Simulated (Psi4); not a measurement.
# LiBr (SMILES [Li][Br]) at wB97M-V/aug-cc-pVTZ

What is the vertical ionisation energy of LiBr at wB97M-V/aug-cc-pVTZ? 

Program for the calculation: Psi4 1.11.

2 further runs of the same task are left out: 2 set aside as unsound or not needed.

### Step 1. The molecule

The species is LiBr (2 atoms), meant as a singlet with charge 0. SMILES: `[Li][Br]`. The shape is that of a PBE0-D4/def2-TZVP optimisation.

Bond lengths: Li1–Br2 2.172 Å.

### Step 2. A single-point energy at wB97M-V/aug-cc-pVTZ

job.py reads:

```python
import psi4

psi4.set_memory(1600000000)
psi4.set_num_threads(1)
psi4.core.set_output_file('psi4.out', False)

m = psi4.geometry("""
0 1
Li    -0.910300     0.277700    -0.476100
Br     0.939700    -0.337900     0.480100
units angstrom
symmetry c1
no_reorient
no_com
""")

psi4.set_options({
    'puream': True,
    'e_convergence': 1e-09,
    'd_convergence': 1e-08,
    'scf_type': 'pk',
    'dft_radial_points': 99,
    'dft_spherical_points': 590,
})

e_tot, wfn = psi4.energy('wb97m-v/aug-cc-pVTZ', molecule=m, return_wfn=True)
print(f'wb97m-v/aug-cc-pVTZ energy: {e_tot:.10f} Eh')
for k, v in sorted(psi4.core.scalar_variables().items()):
    print(f'{k:45s} {v:18.10f}')
```

Started as:

```
python job.py
```

psi4.out:

```text
[...]
  Running in c1 symmetry.
[...]
  Nuclear repulsion =   25.586658977601275
[...]
  Multiplicity = 1
[...]
  Nalpha       = 19
  Nbeta        = 19
[...]
    Number of basis functions: 105
[...]
   @RKS iter   1: -2581.31625906370891   -1.54590e+00   1.16499e-02 ADIIS/DIIS
[...]
   @RKS iter  10: -2581.64982999377207   -1.72804e-11   3.47931e-09 DIIS
[...]
    Orbital Energies [Eh]
    ---------------------
    Doubly Occupied:
       1A   -483.426531     2A    -62.730982     3A    -56.416143
       4A    -56.415961     5A    -56.415961     6A     -8.809436
       7A     -6.587928     8A     -6.586982     9A     -6.586982
      10A     -2.671114    11A     -2.670684    12A     -2.670684
      13A     -2.669896    14A     -2.669895    15A     -2.163005
      16A     -0.800848    17A     -0.356869    18A     -0.332150
      19A     -0.332150
[...]
  @RKS Final Energy: -2581.64982999377207
   => Energetics <=
    Nuclear Repulsion Energy =             25.5866589776012745
    One-Electron Energy =               -3646.1342219285465944
    Two-Electron Energy =                1113.0396845468023912
    DFT Exchange-Correlation Energy =     -74.3022361368840052
    Empirical Dispersion Energy =           0.0000000000000000
    VV10 Nonlocal Energy =                  0.1602845472549233
    Total Energy =                      -2581.6498299937716183
[...]
 Multipole Moments:
 ------------------------------------------------------------------------------------
     Multipole            Electronic (a.u.)      Nuclear  (a.u.)        Total (a.u.)
 ------------------------------------------------------------------------------------
 L = 1.  Multiply by 2.5417464519 to convert [e a0] to [Debye]
 Dipole X            :        -59.3939975           56.9914943           -2.4025032
 Dipole Y            :         21.5739644          -20.7745152            0.7994492
 Dipole Z            :        -30.2966866           29.0549171           -1.2417695
 Magnitude           :                                                    2.8201298
[...]
```

On the terminal:

```text
wb97m-v/aug-cc-pVTZ energy: -2581.6498299938 Eh
CURRENT ENERGY                                  -2581.6498299938
CURRENT REFERENCE ENERGY                        -2581.6498299938
DD SOLVATION ENERGY                                 0.0000000000
DFT FUNCTIONAL TOTAL ENERGY                     -2581.6498299938
DFT TOTAL ENERGY                                -2581.6498299938
DFT VV10 ENERGY                                     0.1602845473
DFT XC ENERGY                                     -74.3022361369
GRID ELECTRONS ALPHA                               18.9999997683
GRID ELECTRONS BETA                                18.9999997683
GRID ELECTRONS TOTAL                               37.9999995366
NUCLEAR REPULSION ENERGY                           25.5866589776
ONE-ELECTRON ENERGY                             -3646.1342219285
PCM POLARIZATION ENERGY                             0.0000000000
PE ENERGY                                           0.0000000000
SCF ITERATION ENERGY                            -2581.6498299938
SCF ITERATIONS                                     10.0000000000
SCF TOTAL ENERGY                                -2581.6498299938
TWO-ELECTRON ENERGY                              1113.0396845468
XC GRID RADIAL POINTS                              99.0000000000
XC GRID SPHERICAL POINTS                          590.0000000000
XC GRID TOTAL POINTS                           115293.0000000000
```

Run time: 62 s. Hardware: 1 thread of Intel Xeon Platinum 8375C at 2.90GHz (Ice Lake), shared host; peak memory 1.6 GiB.

### Step 3. The doublet cation, same level

calc.in reads:

```
memory 1600 mb

molecule system {
  1 2
  Li    -0.910300     0.277700    -0.476100
  Br     0.939700    -0.337900     0.480100
  symmetry c1
  no_reorient
  no_com
}

set basis aug-cc-pVTZ
set reference uks
set puream true
set e_convergence 1e-09
set d_convergence 1e-08
set scf_type pk
set dft_radial_points 99
set dft_spherical_points 590
set maxiter 100

e = energy("wb97m-v")
```

Started as:

```
psi4 calc.in calc.out -n 1
```

calc.out:

```text
[...]
  Running in c1 symmetry.
[...]
  Nuclear repulsion =   25.586658977601275
[...]
  Multiplicity = 2
[...]
  Nalpha       = 19
  Nbeta        = 18
[...]
    Number of basis functions: 105
[...]
   @UKS iter   1: -2581.12772619721318   -1.35737e+00   1.00075e-02 DIIS/ADIIS
[...]
   @UKS iter   9: -2581.30476614753752   -4.09273e-12   3.31362e-09 DIIS
[...]
   @S^2 Observed:                7.522154297E-01
[...]
    Orbital Energies [Eh]
    ---------------------
    Alpha Occupied:
       1A   -483.783664     2A    -63.085816     3A    -56.776738
       4A    -56.769561     5A    -56.769199     6A     -9.164665
       7A     -6.956692     8A     -6.936644     9A     -6.934995
      10A     -3.036308    11A     -3.031752    12A     -3.030367
      13A     -3.015580    14A     -3.015492    15A     -2.401685
      16A     -1.150741    17A     -0.691766    18A     -0.674419
      19A     -0.648502
    Alpha Virtual:
      20A     -0.187580    21A     -0.133712    22A     -0.129750
      23A     -0.105778    24A     -0.068184    25A     -0.067523
[...]
  @UKS Final Energy: -2581.30476614753752
   => Energetics <=
    Nuclear Repulsion Energy =             25.5866589776012745
    One-Electron Energy =               -3633.2102411327232403
    Two-Electron Energy =                1100.3416538368562669
    DFT Exchange-Correlation Energy =     -74.1805647678159090
    Empirical Dispersion Energy =           0.0000000000000000
    VV10 Nonlocal Energy =                  0.1577269385436676
    Total Energy =                      -2581.3047661475375207
[...]
 Multipole Moments:
 ------------------------------------------------------------------------------------
     Multipole            Electronic (a.u.)      Nuclear  (a.u.)        Total (a.u.)
 ------------------------------------------------------------------------------------
 L = 1.  Multiply by 2.5417464519 to convert [e a0] to [Debye]
 Dipole X            :        -57.9597810           56.9914943           -0.9682867
 Dipole Y            :         21.0490820          -20.7745152            0.2745668
 Dipole Z            :        -29.5659690           29.0549171           -0.5110519
 Magnitude           :                                                    1.1287781
[...]
```

It took 65 s on 1 thread of Intel Xeon Platinum 8375C at 2.90GHz (Ice Lake), shared host; peak memory 1.6 GiB.

### Step 4. Outcome

At wB97M-V/aug-cc-pVTZ:

```
                                          quantity           value
                        singlet LiBr: total energy  -2581.64983 Eh
                       singlet LiBr: dipole moment          7.17 D
                         singlet LiBr: HOMO energy        -9.04 eV
                         singlet LiBr: LUMO energy        -0.96 eV
                       singlet LiBr: HOMO–LUMO gap         8.08 eV
                      doublet cation: total energy  -2581.30477 Eh
doublet cation: HOMO energy (highest over α and β)       -17.22 eV
 doublet cation: LUMO energy (lowest over α and β)        -9.80 eV
                              doublet cation: ⟨S²⟩           0.752
vertical ionisation energy (to the doublet cation)        9.390 eV
```

What this shows: The vertical ionisation energy comes to 9.39 eV (217 kcal/mol). The negative HOMO energy of the first species, 9.04 eV, lies 0.35 eV below that difference.
